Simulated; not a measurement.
# C3H5Te: rigid scan of one bond length from a Python script

How does the energy of C3H5Te change as one bond is stretched? The task is a rigid scan of one bond length, for C3H5Te. SMILES: C=CC[Te].

Program: an electronic-structure code, driven from Python. Level of theory: PBE/def2-SVP. These are calculated values, not measurements.

### Step 1. The system

Bond lengths: C1–C2 1.292 Å, C2–C3 1.502 Å, C3–Te4 2.064 Å, C1–H5 1.107 Å, C1–H6 1.111 Å, C2–H7 1.116 Å, C3–H8 1.084 Å, C3–H9 1.171 Å. Angles: C1–C2–C3 120.9°, C1–C2–H7 118.7°, C3–C2–H7 120.3°, C2–C1–H5 123.1°, C2–C1–H6 122.5°, H5–C1–H6 113.9°, C2–C3–Te4 110.9°, C2–C3–H8 108.7°, C2–C3–H9 107.3°, Te4–C3–H8 115.0°, Te4–C3–H9 106.3°, H8–C3–H9 108.2°.

The script holds or builds the structure itself.

### Step 2. The script

c3h5te.py

```python
"""Stretching a bond of C3H5Te, the rest held rigid."""

import dft
import matplotlib.pyplot as plt
import numpy as np


def main() -> None:
    geometry = (
        dft.Crystal.molecule()
        .atom("C", (0.0941, 0.6787, -1.1675))
        .atom("C", (0.5511, 0.2944, -0.0213))
        .atom("C", (-0.1462, -0.7777, 0.7671))
        .atom("Te", (-1.8969, -0.0634, 1.5943))
        .atom("H", (0.5586, 1.4882, -1.7635))
        .atom("H", (-0.8784, 0.3236, -1.5715))
        .atom("H", (1.5156, 0.7228, 0.3411))
        .atom("H", (-0.2597, -1.6542, 0.1389))
        .atom("H", (0.5503, -1.0586, 1.6653))
    )

    symbols = [site.symbol for site in geometry.cartesian_sites]
    start = np.array([site.position_ang for site in geometry.cartesian_sites])
    axis = (start[0] - start[1]) / np.linalg.norm(start[0] - start[1])
    moving = [0, 4, 5]
    lengths, energies = [1.137, 1.189, 1.241, 1.292, 1.344, 1.396, 1.447, 1.525], []
    for length in lengths:
        xyz = start.copy()
        xyz[moving] += (length - np.linalg.norm(start[0] - start[1])) * axis
        point = dft.Crystal.molecule()
        for symbol, place in zip(symbols, xyz):
            point = point.atom(symbol, place.tolist())
        calculation = (
            point.calculation()
            .basis(gaussian="def2-SVP")
            .functional("pbe")
            .spin("collinear", total=1)
        )
        rep = calculation.run().report
        energies.append(rep["free_energy_ev"])
        print(f"r = {length:6.3f} A  E = {energies[-1]:.5f} eV  <S^2> = {abs(rep['mean_field']['state']['spin_squared']):.3f}")

    # quartic fit about the minimum
    fit = np.polynomial.Polynomial.fit(lengths, np.array(energies) - min(energies), 4).convert()
    roots = [r.real for r in fit.deriv().roots() if abs(r.imag) < 1e-9 and fit.deriv(2)(r.real) > 0]
    r_e = min(roots, key=lambda r: abs(r - lengths[int(np.argmin(energies))]))
    print(f"minimum of the fit at {r_e:.4f} A, force constant {fit.deriv(2)(r_e):.2f} eV/A^2")
    plt.figure(figsize=(4.5, 3))
    plt.plot(lengths, np.array(energies) - min(energies), "o-")
    plt.xlabel("bond length (A)")
    plt.ylabel("E - E(min) (eV)")
    plt.tight_layout()
    plt.savefig("scan.png", dpi=100)


if __name__ == "__main__":
    main()
```

### Step 3. The input behind the calls

The package turns the script's settings into the engine's input (first run):

```yaml
crystal:
  periodic: [false, false, false]
  atoms:
    - { symbol: C, position_ang: [0.1490517896610863, 0.6324899939458305, -1.0296756207668774] }
    - { symbol: C, position_ang: [0.5511, 0.2944, -0.0213] }
    - { symbol: C, position_ang: [-0.1462, -0.7777, 0.7671] }
    - { symbol: Te, position_ang: [-1.8969, -0.0634, 1.5943] }
    - { symbol: H, position_ang: [0.6135517896610863, 1.4419899939458305, -1.6256756207668774] }
    - { symbol: H, position_ang: [-0.8234482103389137, 0.2773899939458305, -1.4336756207668773] }
    - { symbol: H, position_ang: [1.5156, 0.7228, 0.3411] }
    - { symbol: H, position_ang: [-0.2597, -1.6542, 0.1389] }
    - { symbol: H, position_ang: [0.5503, -1.0586, 1.6653] }
basis:
  gaussian:
    orbitals: def2-SVP
hamiltonian:
  xc: pbe
magnetization:
  spin_polarized: true
  initial_magnetization: 1.0
```

### Step 4. The run

Command:

```sh
$ python c3h5te.py
```

Standard output:

```text
r =  1.137 A  E = -10475.02613 eV  <S^2> = 0.752
r =  1.189 A  E = -10475.97953 eV  <S^2> = 0.752
r =  1.241 A  E = -10476.57001 eV  <S^2> = 0.752
r =  1.292 A  E = -10476.87952 eV  <S^2> = 0.752
r =  1.344 A  E = -10476.98625 eV  <S^2> = 0.752
r =  1.396 A  E = -10476.93409 eV  <S^2> = 0.752
r =  1.447 A  E = -10476.76813 eV  <S^2> = 0.752
r =  1.525 A  E = -10476.36157 eV  <S^2> = 0.752
minimum of the fit at 1.3502 A, force constant 55.85 eV/A^2
```

Wall time 82 s (1 thread of Arm Neoverse V2, shared host); peak memory 0.32 GiB.

### Step 5. What changed from run to run

The engine's inputs for some of the other runs:

Run 3, against run 1:

```diff
@@ -4 +4 @@
-    - { symbol: C, position_ang: [0.1490517896610863, 0.6324899939458305, -1.0296756207668774] }
+    - { symbol: C, position_ang: [0.11227693137151101, 0.6634146723718344, -1.121910506043707] }
@@ -8,2 +8,2 @@
-    - { symbol: H, position_ang: [0.6135517896610863, 1.4419899939458305, -1.6256756207668774] }
-    - { symbol: H, position_ang: [-0.8234482103389137, 0.2773899939458305, -1.4336756207668773] }
+    - { symbol: H, position_ang: [0.576776931371511, 1.4729146723718343, -1.717910506043707] }
+    - { symbol: H, position_ang: [-0.860223068628489, 0.3083146723718344, -1.5259105060437068] }
```

Run 4, against run 1:

```diff
@@ -4 +4 @@
-    - { symbol: C, position_ang: [0.1490517896610863, 0.6324899939458305, -1.0296756207668774] }
+    - { symbol: C, position_ang: [0.09424310663335396, 0.6785796589076631, -1.167141074785229] }
@@ -8,2 +8,2 @@
-    - { symbol: H, position_ang: [0.6135517896610863, 1.4419899939458305, -1.6256756207668774] }
-    - { symbol: H, position_ang: [-0.8234482103389137, 0.2773899939458305, -1.4336756207668773] }
+    - { symbol: H, position_ang: [0.5587431066333539, 1.4880796589076632, -1.7631410747852292] }
+    - { symbol: H, position_ang: [-0.878256893366646, 0.32347965890766317, -1.571141074785229] }
```

Run 8, against run 1:

```diff
@@ -4 +4 @@
-    - { symbol: C, position_ang: [0.1490517896610863, 0.6324899939458305, -1.0296756207668774] }
+    - { symbol: C, position_ang: [0.011853279888440288, 0.7478628326889987, -1.373782692761203] }
@@ -8,2 +8,2 @@
-    - { symbol: H, position_ang: [0.6135517896610863, 1.4419899939458305, -1.6256756207668774] }
-    - { symbol: H, position_ang: [-0.8234482103389137, 0.2773899939458305, -1.4336756207668773] }
+    - { symbol: H, position_ang: [0.4763532798884403, 1.5573628326889986, -1.969782692761203] }
+    - { symbol: H, position_ang: [-0.9606467201115597, 0.3927628326889987, -1.7777826927612028] }
```

### Step 6. The engine's runs

One row for each of the 8 runs:

```csv
run,distance (Å),energy from run 5 (eV),<S²>,SCF cycles,CPU time (s)
1,1.14,1.9601,0.75,45,11
2,1.19,1.0067,0.75,42,10
3,1.24,0.4162,0.75,42,10
4,1.29,0.1067,0.75,44,11
5,1.34,0.0000,0.75,47,9.6
6,1.40,0.0522,0.75,49,9.6
7,1.45,0.2181,0.75,50,8.4
8,1.52,0.6247,0.75,57,10
```

### Step 7. Results

```
                        quantity     value
bond length at the fit's minimum  1.3502 Å
                   runs compared         8
                 range of energy  1.960 eV
      lowest point, distance (Å)      1.34
```

**Reading.** The curve has its lowest point inside the range, at 1.34. The ends stand 1.96 and 0.625 eV above it. The distance scanned is the script's pair 1, 0. Notes:
- The rest of the molecule is held rigid at a force-field or estimated start geometry, and the basis set is modest; single-reference methods fail as a bond breaks.
- def2 sets replace the cores of elements past krypton by effective core potentials.
- The species is open-shell (spin multiplicity 2).
